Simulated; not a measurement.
# Dipole-allowed lines with 80 electrons: Th¹⁰⁺, Pa¹¹⁺

Aim: excitation energies and oscillator strengths as poles of the dipole polarisability below minus the highest eigenvalue. Time-dependent linear response with the Hartree and adiabatic LDA kernel follows each ground state; no spin-orbit coupling. Its values go to the run's result record, not to the log.

The numbers are computed with a radial shooting solver on a logarithmic mesh, Libxc functionals (scalar-relativistic Kohn-Sham, LDA (Slater exchange, VWN5 correlation), spin-polarised, spherical densities, finite nucleus), except any that are marked as measured or tabulated.

1 further run of the same task is left out (set aside as unsound or not needed).

**1. The atom as given**

```
species : Th¹⁰⁺ ([Hg]), Pa¹¹⁺ ([Hg])
```

In the logs a row gives level, spin channel, occupation and eigenvalue; Etot, Ekin, Encl (electron-nucleus), Eh (Hartree) and Exc are energies, all in hartree; err is the last residual, it the number of iterations.

**2. Th¹⁰⁺, [Hg]**

Input:

```text
Z 90
configuration [Hg] 6p0 7s0 5f0 6d0
relativity scalar-relativistic
functional lda,vwn5
spin polarised
nucleus finite rms 5.7848 fm
c 137.035999084
response adiabatic LDA kernel, real frequencies
```

On the command line:

```bash
$ python run_ks.py task.json out
```

This one command runs every case of the session in turn.

Output:

```text
1s      1   1.0000       -4041.00181798
2s      1   1.0000        -753.43145817
2p      1   3.0000        -632.04682186
3s      1   1.0000        -192.43600728
3p      1   3.0000        -158.52467114
3d      1   5.0000        -127.94091209
4s      1   1.0000         -51.92012542
4p      1   3.0000         -40.81890495
4d      1   5.0000         -29.26660672
4f      1   7.0000         -16.89124894
5s      1   1.0000         -15.09229185
5p      1   3.0000         -11.66871890
5d      1   5.0000          -7.95203740
6s      1   1.0000          -5.94962736
6p      1   0.0000          -4.89877512
7s      1   0.0000          -3.19492705
5f      1   0.0000          -4.48699522
6d      1   0.0000          -3.69332362
1s      2   1.0000       -4041.00181798
2s      2   1.0000        -753.43145817
2p      2   3.0000        -632.04682186
3s      2   1.0000        -192.43600728
3p      2   3.0000        -158.52467114
3d      2   5.0000        -127.94091209
4s      2   1.0000         -51.92012542
4p      2   3.0000         -40.81890495
4d      2   5.0000         -29.26660672
4f      2   7.0000         -16.89124894
5s      2   1.0000         -15.09229185
5p      2   3.0000         -11.66871890
5d      2   5.0000          -7.95203740
6s      2   1.0000          -5.94962736
6p      2   0.0000          -4.89877512
7s      2   0.0000          -3.19492705
5f      2   0.0000          -4.48699522
6d      2   0.0000          -3.69332362
Etot -26397.213878270886
Ekin 30728.727460500035
Encl -66164.37597470352
Eh 9474.084823475067
Exc -435.6501875424649
err 2.6349521591133385e-09
it 14
```

Highest occupied level: 6s at -161.90 eV. Lines from the response step: 31.735 eV (6s-6p), f = 1.83; 84.681 eV (unassigned), f = 1.22; 86.847 eV (6s-7p), f = 0.131; 111.14 eV (unassigned), f = 8.17; 114.58 eV (unassigned), f = 2.91; 142.17 eV (5d-7p), f = 0.382.

Radial moments (bohr):

```
level  occupation  energy (eV)     <r>  outermost maximum (interpolated)  90 % within  nodes
   5s           2      -410.68  0.6946                             0.658        0.980      4
   5p           6      -317.52  0.7790                             0.730         1.11      3
   5d          10      -216.39  0.9083                             0.828         1.31      2
   6s           2      -161.90   1.403                              1.35         1.95      5
   6p           0      -133.30   1.592                              1.53         2.22      4
   5f           0      -122.10   1.214                              1.05         1.81      1
   6d           0      -100.50   1.897                              1.84         2.66      3
   7s           0      -86.938   2.436                              2.47         3.35      6
```

Radial density 4πr²ρ:

```
r (bohr)  4πr²ρ (e/bohr)
0.000556           8.703
0.000856           15.90
 0.00132           28.13
 0.00203           47.43
 0.00313           74.47
 0.00482           105.0
 0.00742           126.5
  0.0114           125.3
  0.0176           113.6
  0.0271           136.5
  0.0418           175.1
  0.0649           147.2
  0.0999           155.5
   0.154           144.7
   0.237           104.3
   0.365           103.8
   0.563           41.28
   0.867           27.91
    1.33           7.453
    2.06          0.6419
```

**3. Pa¹¹⁺, [Hg]**

Input:

```text
Z 91
configuration [Hg] 6p0 7s0 5f0 6d0
relativity scalar-relativistic
functional lda,vwn5
spin polarised
nucleus finite rms 5.6995 fm
c 137.035999084
response adiabatic LDA kernel, real frequencies
```

Output:

```text
1s      1   1.0000       -4151.41135958
2s      1   1.0000        -777.88983318
2p      1   3.0000        -650.37506029
3s      1   1.0000        -200.02950811
3p      1   3.0000        -164.51026097
3d      1   5.0000        -133.00725249
4s      1   1.0000         -54.88573219
4p      1   3.0000         -43.26162167
4d      1   5.0000         -31.34511727
4f      1   7.0000         -18.64538925
5s      1   1.0000         -16.51804619
5p      1   3.0000         -12.89615875
5d      1   5.0000          -8.99868457
6s      1   1.0000          -6.74815186
6p      1   0.0000          -5.60069645
7s      1   0.0000          -3.68962664
5f      1   0.0000          -5.31114870
6d      1   0.0000          -4.29038436
1s      2   1.0000       -4151.41135958
2s      2   1.0000        -777.88983318
2p      2   3.0000        -650.37506029
3s      2   1.0000        -200.02950811
3p      2   3.0000        -164.51026097
3d      2   5.0000        -133.00725249
4s      2   1.0000         -54.88573219
4p      2   3.0000         -43.26162167
4d      2   5.0000         -31.34511727
4f      2   7.0000         -18.64538925
5s      2   1.0000         -16.51804619
5p      2   3.0000         -12.89615875
5d      2   5.0000          -8.99868457
6s      2   1.0000          -6.74815186
6p      2   0.0000          -5.60069645
7s      2   0.0000          -3.68962664
5f      2   0.0000          -5.31114870
6d      2   0.0000          -4.29038436
Etot -27148.509056146977
Ekin 31740.949072114796
Encl -68104.33448897851
Eh 9658.264659278346
Exc -443.3882985616116
err 1.485030383341642e-09
it 15
```

The top filled level is 6s, -183.63 eV. Lines from the response step: 34.524 eV (6s-6p), f = 1.85; 94.116 eV (unassigned), f = 1.16; 96.432 eV (6s-7p), f = 0.220; 98.850 eV (unassigned), f = 0.0306; 119.76 eV (unassigned), f = 11.1; 127.43 eV (6s-8p), f = 0.454.

**4. All runs together**

```
species  −ε(HOMO) (eV)  lowest orbital gap (eV)  first line (eV)     f  strongest line (eV)  its f  static α (bohr³)  measured (eV)
  Th¹⁰⁺         161.90             6s-6p 28.595           31.735  1.83               111.14   8.17             2.261              -
  Pa¹¹⁺         183.63             6s-6p 31.224           34.524  1.85               119.76   11.1             1.950              -
```

In words: In Th¹⁰⁺ the response moves the first line 3.140 eV above the bare orbital gap, and the lines found carry 95 % of the static polarisability. Very weak lines can be missed, and lines above minus the highest eigenvalue dissolve into this model's continuum.

Time and hardware: 3 timed runs behind this took 21 to 28 s of wall time each, on one thread (processor not recorded).
